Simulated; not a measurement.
# Ti2RuO6: further runs on a relaxed guess

This session takes a relaxed cell of Ti2RuO6 and sets out to compute bands, density of states and charges, tighten the relaxation and test it by its phonons.

Program: an electronic-structure code. Level of theory: DFT PBE, scalar-relativistic, plane waves, PAW. These are calculated values, not measurements.

## Step 1: The starting structure

Symmetry: C2, No. 5, monoclinic system. The conventional cell has a = 9.698 Å, b = 5.757 Å, c = 6.309 Å, α = 90.00°, β = 91.65°, γ = 90.00°. Ti (site symmetry 1) has 4 O at 1.81 to 1.84 Å in its first shell of neighbours. Ru (site symmetry 2) is surrounded by 4 O at 1.85 to 1.86 Å. O (site symmetry 1) has 1 Ti at 1.82 Å and 1 Ru at 1.86 Å in its first shell of neighbours. Around O (site symmetry 1) lie 1 Ti at 1.84 Å and 1 Ru at 1.85 Å. Around O (site symmetry 1) lie 2 Ti at 1.81 to 1.84 Å.

Coordinates:

```cif
data_structure
_symmetry_space_group_name_H-M 'C2'
_symmetry_Int_Tables_number 5
_cell_length_a 9.6976
_cell_length_b 5.7571
_cell_length_c 6.3092
_cell_angle_alpha 90.000
_cell_angle_beta 91.654
_cell_angle_gamma 90.000
_cell_volume 352.10
loop_
_atom_site_label
_atom_site_type_symbol
_atom_site_symmetry_multiplicity
_atom_site_Wyckoff_symbol
_atom_site_fract_x
_atom_site_fract_y
_atom_site_fract_z
_atom_site_occupancy
Ti1 Ti 4 c 0.73654 0.25771 0.66395 1
Ru1 Ru 2 a 0.50000 0.99353 0.00000 1
O1 O 4 c 0.62865 0.79860 0.13258 1
O2 O 4 c 0.57466 0.17323 0.78964 1
O3 O 4 c 0.78796 0.02370 0.48515 1
```

The cell was relaxed beforehand at this level, from a generated guess; it needn't be the stable form of this composition. At a tolerance of 0.02 Å it has space group C2 (No. 5); it has 19.56 Å³/atom, an uncorrected energy of -2.09 eV/atom over the elements.

## Step 2: Electronic structure at the relaxed geometry

Contents of input.yaml:

```yaml
crystal:
  lattice:
    - [4.8485801312, -2.8785587095, -0.0436488705]
    - [4.8485801312, 2.8785587095, -0.0436488705]
    - [-0.125342149, 0.0, 6.3079608865]
  atoms:
    - { symbol: Ti, position: [0.4788338379, 0.9942501035, 0.663951974] }
    - { symbol: Ti, position: [0.0057498965, 0.5211661621, 0.336048026] }
    - { symbol: Ru, position: [0.506474897, 0.493525103, 0.0] }
    - { symbol: O, position: [0.8300535067, 0.4272519356, 0.1325822986] }
    - { symbol: O, position: [0.4014359809, 0.7478936954, 0.7896389011] }
    - { symbol: O, position: [0.7642554833, 0.8116579713, 0.4851534174] }
    - { symbol: O, position: [0.1883420287, 0.2357445167, 0.5148465826] }
    - { symbol: O, position: [0.5727480644, 0.1699464933, 0.8674177014] }
    - { symbol: O, position: [0.2521063046, 0.5985640191, 0.2103610989] }
basis:
  ecutwfc: 420
kpoints:
  mp_grid: { grid: [8, 8, 6] }
  band_path:
    path:
      - [[0.0, 0.0, 0.0], [-0.33818361, 0.33818361, 0.0]]
      - [[-0.66181639, -0.33818361, 0.0], [-0.5, -0.5, 0.0], [0.0, 0.0, 0.0], [-0.5, -0.5, 0.5], [-0.66572896, -0.33427104, 0.5]]
      - [[-0.33427104, 0.33427104, 0.5], [0.0, 0.0, 0.5], [0.0, 0.0, 0.0]]
      - [[-0.5, 0.0, 0.5], [0.0, 0.0, 0.0], [-0.5, 0.0, 0.0]]
    npoints: 14
hamiltonian:
  xc: pbe
scf:
  occupations: { method: gaussian, width: 0.01 }
  n_extra_bands: 22
output:
  forces: true
  stress: true
  eigenvalues: true
  populations: true
  dos: { projected: true, de: 0.02, nscf_kmesh: { grid: [10, 10, 8] } }
  bader: true
```

On the command line:

```sh
> dft run input.yaml --threads 4 --pin off --max-ram 8192MiB --backend cpu --events-out ev --progress --plain --runs-dir out
```

Standard output:

```text
Warning: RAYON_NUM_THREADS=4 ignored (pool sized by the plan → 4); use --threads N
scf.n_extra_bands = 22 over 38 filled bands (N_el = 76.0): the run solves 60 bands
Engine: dft, aarch64-unknown-linux-gnu
Pseudopotentials: kind: paw
Pseudopotential: Ti, paw, valence charge 12, recommended cutoff 420 eV (normal), Ti.paw
Pseudopotential: Ru, paw, valence charge 16, recommended cutoff 420 eV (normal), Ru.paw
Pseudopotential: O, paw, valence charge 6, recommended cutoff 420 eV (normal), O.paw
Functional definition: PBE
  parameter kappa = 0.804
  parameter beta = 0.06672455060314922
  exchange = pbe_x(kappa = kappa, mu = beta*pi^2/3)
  correlation = pbe_c(beta = beta)
Crystal: 9 atoms, lattice volume = 176.048 Å³
Basis set: ecut = 420 eV, 3455 PW (Γ), exchange–correlation on 80×80×90 points (8 copies of the dense FFT grid, shifted against one another)
Bands: 60, of which v1, the nominal top of the filled ones, is band 38 counted from 1 (37 counted from 0)
Symmetry: 2 space group operations
Space group: C2 (ITA 5), of the structure as read, at distance tolerance 5.6e-5 Å
k-points: 114 of 384 (time reversal used)
Non-local potential: Ti, projectors of the file, l = 0: 3, l = 1: 2, l = 2: 3, l = 3: 1
Non-local potential: Ru, projectors of the file, l = 0: 3, l = 1: 2, l = 2: 2, l = 3: 1
Non-local potential: O, projectors of the file, l = 0: 2, l = 1: 2, l = 2: 1
PAW form: soft (Blöchl's): semilocal exchange-correlation on the pseudo side does not see the compensation charge
PAW one-centre angular grid: Ti, 590 points (default); XC on 64 Gauss nodes
PAW one-centre angular grid: Ru, 590 points (default); XC on 64 Gauss nodes
PAW one-centre angular grid: O, 110 points (default); XC on 64 Gauss nodes
Initial density: superposition of atomic densities (neutral atoms: chi_scale 0, normalization atom), corrected by the library's trained network
Initial wavefunctions: pseudopotential atomic-orbital guess
Functional: x = pbe(κ = 0.804, μ = 0.2195149727645171), c = pbe(β = 0.06672455060314922)
SCF iter   1: F=—  HF=-14286.691997 eV  |F-HF|=—  |Δ(HF+E_count)|=         —  Δρ=1.34e-2  dr2=1.01e-1  ethr=1.77e-3  ⟨swp⟩=6.3  Hψ=24914  notcnv=0  defer=1185
preconditioner: auto → Resta (q_TF=auto, 2.372 Å⁻¹)  ε∞=3.6  [insulator: Δε(μ)=0.236 eV  Ē_g=12.459 eV  σ=0.010 eV  W_gap=1.00  n_scr=34 (ndim 8)  ℏωp=20.2 eV  f_vac=0.337  D(μ)=0.00/eV (n_scr^D=0)  ε∞_Penn≈3.6]
SCF iter   2: F=—  HF=-14286.682901 eV  |F-HF|=—  |Δ(HF+E_count)|=   9.10e-3  Δρ=7.29e-3  dr2=3.13e-2  ethr=1.32e-4  ⟨swp⟩=2.0  Hψ=8530  notcnv=0  defer=1844
SCF iter   3: F=—  HF=-14286.682584 eV  |F-HF|=—  |Δ(HF+E_count)|=   3.18e-4  Δρ=3.61e-3  dr2=2.47e-2  ethr=4.12e-5  ⟨swp⟩=2.0  Hψ=8571  notcnv=0  defer=1844
SCF iter   4: F=—  HF=-14286.680181 eV  |F-HF|=—  |Δ(HF+E_count)|=   2.40e-3  Δρ=8.87e-4  dr2=1.28e-3  ethr=3.25e-5  ⟨swp⟩=2.0  Hψ=7363  notcnv=0  defer=1844
SCF iter   5: F=—  HF=-14286.680075 eV  |F-HF|=—  |Δ(HF+E_count)|=   1.06e-4  Δρ=3.39e-4  dr2=1.66e-4  ethr=1.69e-6  ⟨swp⟩=2.0  Hψ=9326  notcnv=0  defer=1844
SCF iter   6: F=—  HF=-14286.680145 eV  |F-HF|=—  |Δ(HF+E_count)|=   7.01e-5  Δρ=1.90e-4  dr2=7.09e-5  ethr=2.18e-7  ⟨swp⟩=2.0  Hψ=7330  notcnv=0  defer=1844
SCF iter   7: F=—  HF=-14286.680169 eV  |F-HF|=—  |Δ(HF+E_count)|=   2.35e-5  Δρ=6.17e-5  dr2=8.25e-6  ethr=9.33e-8  ⟨swp⟩=2.5  Hψ=9287  notcnv=0  defer=1844
SCF iter   8: F=—  HF=-14286.680173 eV  |F-HF|=—  |Δ(HF+E_count)|=   4.12e-6  Δρ=1.72e-5  dr2=8.60e-7  ethr=1.08e-8  ⟨swp⟩=2.0  Hψ=7010  notcnv=0  defer=1844
SCF iter   9: F=—  HF=-14286.680173 eV  |F-HF|=—  |Δ(HF+E_count)|=   7.05e-7  Δρ=1.07e-5  dr2=2.51e-7  ethr=1.13e-9  ⟨swp⟩=2.0  Hψ=7306  notcnv=0  defer=1844
SCF iter  10: F=—  HF=-14286.680173 eV  |F-HF|=—  |Δ(HF+E_count)|=   5.83e-8  Δρ=8.99e-6  dr2=1.42e-7  ethr=1.32e-10  ⟨swp⟩=11.0  Hψ=32118  notcnv=0
SCF iter  11: F=-14286.680173 eV  HF=-14286.680173 eV  |F-HF|=5.55e-9  |Δ(HF+E_count)|=   7.77e-9  Δρ=3.69e-6  dr2=2.22e-8  ethr=1.32e-10  ⟨swp⟩=4.4  Hψ=18273  notcnv=0
SCF 1 converged in 11 iterations: F = -14286.680173 eV  dr2 = 2.22e-8
NSCF: frozen V_eff on 130 k-points
NSCF: frozen V_eff on 227 k-points
SCF converged after 11 iterations
Free energy (F): -14286.680173 eV
Harris-Foulkes:  -14286.680173 eV  (|F-HF|=5.55e-9)
Internal energy: -14286.680173 eV  (E = F + TS)
E sigma→0 (E₀):  -14286.680173 eV
Fermi energy:    4.036651 eV
--- Per-component energies (eV) ---
  E_band       = -1144.190104
  E_kinetic    = 2099.067936
  E_local      = -9311.422355  (includes V_loc(G=0)·N_el)
  E_nonlocal   = 642.134947
  E_hartree    = 3618.738236
  E_xc         = -822.315439
  E_vxc        = -1039.421816  (∫ρ·V_xc dr)
  E_paw        = -6500.946544  (= ΣΔE_a)
  E_vpaw       = -772.040843  (= ΣTr[D̂ρ^β])
  E_aug_tail   = 0.014411  (compensation charges beyond the density's cutoff)
  E_ewald      = -4011.951365
  E_smearing   = -0.000000  (= −TS)
  E_closure    = 0.000000  (closes the sum)
  Σ components = -14286.680173   (vs F -14286.680173, Δ=0.00e0)
--- Forces (eV/Å), atoms counted from 1 ---
  atom   1  Ti     0.00053408     0.00059976    -0.00228286
  atom   2  Ti    -0.00053408     0.00059976     0.00228286
  atom   3  Ru    -0.00000000    -0.00381526     0.00000000
  atom   4  O     -0.00137817     0.00106774    -0.00052290
  atom   5  O      0.00035809     0.00042290    -0.00077840
  atom   6  O     -0.00132988    -0.00015892     0.00128439
  atom   7  O      0.00132988    -0.00015892    -0.00128439
  atom   8  O      0.00137817     0.00106774     0.00052290
  atom   9  O     -0.00035809     0.00042290     0.00077840
  max |Σ_I F_I| component: 4.77e-5 eV/Å
--- Stress (GPa, compression-positive) ---
        0.006195       0.000000      -0.014419
        0.000000      -0.000234      -0.000000
       -0.014419      -0.000000      -0.001942
  P = ⅓ Tr σ = 0.0013 GPa (0.013 kbar)
--- Band table (eV; the first three rows and the last of 114) ---
  k-point 0: bands = ["-70.3943", "-53.6325", "-53.6272", "-40.5158", "-40.4395", "-40.3622", "-30.0865", "-30.0592", "-30.0147", "-30.0062", "-29.9703", "-29.9382", "-15.0270", "-14.6980", "-14.5842", "-14.5718", "-14.0459", "-13.7815", "-2.7645", "-2.6195", "-2.5122", "-2.0608", "-1.8344", "-1.6134", "-1.1973", "-1.1269", "-0.8642", "-0.3180", "-0.0513", "0.2283", "0.2691", "0.3187", "0.4181", "0.7476", "0.8067", "1.2666", "3.1795", "3.6996", "4.2287", "4.6550", "4.9637", "5.6918", "5.9209", "6.5314", "6.7104", "7.0508", "7.2027", "7.3070", "7.3233", "8.6497", "8.8875", "8.9517", "11.1653", "11.1737", "12.6841", "12.6983", "13.2233", "13.4661", "14.1663", "14.2377"]
  k-point 1: bands = ["-70.3943", "-53.6325", "-53.6272", "-40.5158", "-40.4395", "-40.3622", "-30.0865", "-30.0591", "-30.0148", "-30.0062", "-29.9704", "-29.9381", "-15.0145", "-14.7150", "-14.5849", "-14.5711", "-14.0416", "-13.7815", "-2.7642", "-2.6337", "-2.5092", "-2.0579", "-1.8347", "-1.5814", "-1.1935", "-1.1422", "-0.8101", "-0.3642", "-0.0794", "-0.0009", "0.1402", "0.3705", "0.6469", "0.7607", "0.9102", "1.3031", "3.2294", "3.6073", "4.2241", "4.5786", "4.8724", "5.6618", "5.9612", "6.5975", "6.8587", "7.1158", "7.1661", "7.3875", "7.4427", "8.5517", "8.8345", "8.8974", "10.1454", "11.8838", "12.7425", "12.9819", "13.2840", "13.5224", "14.1964", "14.4815"]
  k-point 2: bands = ["-70.3943", "-53.6325", "-53.6272", "-40.5158", "-40.4395", "-40.3622", "-30.0865", "-30.0589", "-30.0149", "-30.0061", "-29.9706", "-29.9381", "-14.9844", "-14.7536", "-14.5861", "-14.5698", "-14.0332", "-13.7815", "-2.7642", "-2.6583", "-2.5038", "-2.0590", "-1.8290", "-1.5062", "-1.1852", "-1.1711", "-0.6882", "-0.4348", "-0.3490", "-0.0594", "0.0654", "0.3385", "0.6655", "0.9813", "1.0949", "1.3761", "3.3322", "3.4421", "4.1792", "4.4364", "4.7049", "5.6115", "6.0331", "6.7408", "7.0053", "7.2261", "7.3805", "7.6148", "7.6756", "8.3102", "8.7084", "8.7712", "9.1304", "12.1059", "12.9434", "13.4272", "13.5240", "13.6839", "14.3792", "14.5001"]
  k-point 113: bands = ["-70.3943", "-53.6325", "-53.6272", "-40.5158", "-40.4395", "-40.3622", "-30.0866", "-30.0588", "-30.0150", "-30.0064", "-29.9704", "-29.9383", "-14.8294", "-14.7541", "-14.7397", "-14.5606", "-14.0325", "-13.7873", "-2.8028", "-2.5734", "-2.4795", "-2.0756", "-1.7037", "-1.3580", "-1.2335", "-0.8874", "-0.7557", "-0.6301", "-0.5149", "-0.3819", "0.0517", "0.2486", "0.4411", "0.7039", "0.9282", "1.2579", "3.5046", "3.9293", "4.9243", "4.9515", "5.3092", "5.6261", "5.7771", "6.4793", "6.7346", "7.0203", "7.1533", "7.5184", "8.1366", "8.6953", "8.7634", "9.7839", "9.7944", "10.2032", "10.3883", "12.5873", "12.7840", "13.0955", "13.1195", "15.7808"]
--- Löwdin populations: 9 sites ---
  site symbol       q [e]
     0     Ti     10.6794
     1     Ti     10.6794
     2     Ru     14.5775
     3      O      6.6081
     4      O      6.6148
     5      O      6.6439
     6      O      6.6439
     7      O      6.6081
     8      O      6.6148
  spilling = 0.004343 (of n_electrons = 76.000000)
--- Bader charges: 9 sites ---
  site symbol  charge [e]  shift [e]
     0     Ti      2.1583     0.0081
     1     Ti      2.1583     0.0081
     2     Ru      1.7791     0.0094
     3      O     -0.9695     0.0044
     4      O     -0.9682     0.0042
     5      O     -1.1102     0.0043
     6      O     -1.1102     0.0043
     7      O     -0.9695     0.0044
     8      O     -0.9682     0.0042
  estimated error of the sums over rays = 4.5e-4 e
```

It took 2.4 min on 4 threads of Arm Neoverse V2, shared host; peak memory 1.7 GiB.

Site by site:

```
atom  Löwdin electrons  Bader charge (e)  Bader volume (Å³)
 Ti1             10.68             +2.16                9.4
 Ti2             10.68             +2.16                9.4
 Ru3             14.58             +1.78               15.7
  O4              6.61             -0.97               19.7
  O5              6.61             -0.97               20.1
  O6              6.64             -1.11               21.5
  O7              6.64             -1.11               21.5
  O8              6.61             -0.97               19.7
  O9              6.61             -0.97               20.1
```

The Löwdin counts miss 0.33 of the 76 electrons, which the atomic orbitals do not span, so they are no charges.

From bands.tsv, the levels nearest the gap at the path's corners, in eV from the valence-band top:

```tsv
point	band 35	band 36	band 37	band 38	band 39	band 40	band 41	band 42
Γ	-3.12	-2.66	-0.75	-0.23	0.30	0.72	1.03	1.76
C	-2.98	-2.78	-0.52	-0.26	0.72	0.77	1.08	2.34
C2	-2.98	-2.78	-0.52	-0.26	0.72	0.77	1.08	2.34
Y2	-2.81	-2.52	-0.40	-0.11	0.48	0.73	1.25	2.12
Γ	-3.12	-2.66	-0.75	-0.23	0.30	0.72	1.03	1.76
M2	-3.00	-2.67	-0.43	0.00	0.99	1.02	1.38	1.70
D	-3.11	-3.00	-0.30	-0.09	0.85	0.89	1.12	2.06
D2	-3.11	-3.00	-0.30	-0.09	0.85	0.89	1.12	2.06
A	-2.72	-2.52	-0.58	-0.53	0.21	0.44	0.69	1.66
Γ	-3.12	-2.66	-0.75	-0.23	0.30	0.72	1.03	1.76
L2	-3.09	-2.96	-0.37	-0.22	0.68	0.83	0.94	2.26
Γ	-3.12	-2.66	-0.75	-0.23	0.30	0.72	1.03	1.76
V2	-2.92	-2.83	-0.58	-0.44	0.57	0.83	1.16	2.34
```

Highest filled and lowest empty level along the path:

```
distance (1/Å)  highest filled (eV)  lowest empty (eV)
          0.00                -0.23               0.30
          0.21                -0.28               0.32
          0.42                -0.39               0.43
          0.63                -0.33               0.63
          0.76                -0.24               0.73
          0.86                -0.18               0.63
          0.97                -0.14               0.53
          1.07                -0.11               0.48
          1.23                -0.17               0.51
          1.42                -0.32               0.59
          1.60                -0.25               0.39
          1.80                -0.24               0.31
          2.03                -0.34               0.49
          2.26                -0.20               0.76
          2.49                -0.01               0.97
          2.62                -0.01               0.99
          2.73                -0.02               0.97
          2.83                -0.06               0.91
          2.91                -0.09               0.85
          3.12                -0.20               0.64
          3.32                -0.35               0.40
          3.53                -0.50               0.24
          3.71                -0.53               0.22
          3.85                -0.44               0.27
          3.99                -0.30               0.30
          4.14                -0.23               0.30
          4.31                -0.27               0.67
          4.54                -0.37               0.48
          4.76                -0.28               0.32
          4.98                -0.23               0.30
          5.16                -0.29               0.38
          5.34                -0.38               0.52
          5.53                -0.44               0.57
```

States per cell in windows of 1 eV, from dos.tsv and pdos.tsv (zero at the valence-band top):

```
from  to  total  Ti 3d  Ru 4d  O 2p
  -6  -5   8.22   1.19   1.40  5.29
  -5  -4   8.07   1.23   0.23  6.41
  -4  -3   9.87   0.73   0.19  8.76
  -3  -2   2.90   0.09   0.03  2.75
  -2  -1   0.00   0.00   0.00  0.00
  -1   0   3.99   0.53   2.10  1.27
   0   1   5.02   1.15   2.28  1.15
   1   2   1.84   0.81   0.51  0.39
   2   3   7.07   4.95   0.34  1.35
   3   4   6.76   4.03   0.25  1.43
   4   5   6.85   3.65   0.19  1.80
   5   6   1.53   0.07   0.01  0.09
```

A further 43 or so states lie below the table's range.

## Step 3: A further run, with the input changed

Contents of input.yaml:

```yaml
crystal:
  lattice:
    - [4.8485801312, -2.8785587095, -0.0436488705]
    - [4.8485801312, 2.8785587095, -0.0436488705]
    - [-0.125342149, 0.0, 6.3079608865]
  atoms:
    - { symbol: Ti, position: [0.4788338379, 0.9942501035, 0.663951974], spin: 2.0 }
    - { symbol: Ti, position: [0.0057498965, 0.5211661621, 0.336048026] }
    - { symbol: Ru, position: [0.506474897, 0.493525103, 0.0] }
    - { symbol: O, position: [0.8300535067, 0.4272519356, 0.1325822986] }
    - { symbol: O, position: [0.4014359809, 0.7478936954, 0.7896389011] }
    - { symbol: O, position: [0.7642554833, 0.8116579713, 0.4851534174] }
    - { symbol: O, position: [0.1883420287, 0.2357445167, 0.5148465826] }
    - { symbol: O, position: [0.5727480644, 0.1699464933, 0.8674177014] }
    - { symbol: O, position: [0.2521063046, 0.5985640191, 0.2103610989] }
basis:
  ecutwfc: 420
kpoints:
  mp_grid: { grid: [8, 8, 6] }
hamiltonian:
  xc: pbe
scf:
  occupations: { method: gaussian, width: 0.01 }
  max_iter: 50
output:
  forces: true
  eigenvalues: true
  stress: true
```

On the command line:

```sh
> dft run input.yaml --threads 4 --pin off --max-ram 8192MiB --backend cpu --events-out ev --progress --plain --runs-dir out
```

Standard output:

```text
Error: inconsistent input (magnetization.spin_polarized): false but per-atom `spin:`, `per_species`, `initial_magnetization`, `magnetic_field`, or `spin_locking` is set
```

It took 0.02 s on 4 threads of Arm Neoverse V2, shared host; peak memory 0.03 GiB.

## Step 4: What went wrong

The run ended at the input check. Its message: «inconsistent input (magnetization.spin_polarized): false but per-atom `spin:`, `per_species`, `initial_magnetization`, `magnetic_field`, or `spin_locking` is set»

Moments need two spin channels, and the input asks for one.

The cure: make the spin settings agree.

(Continued in part 2 of 3.)
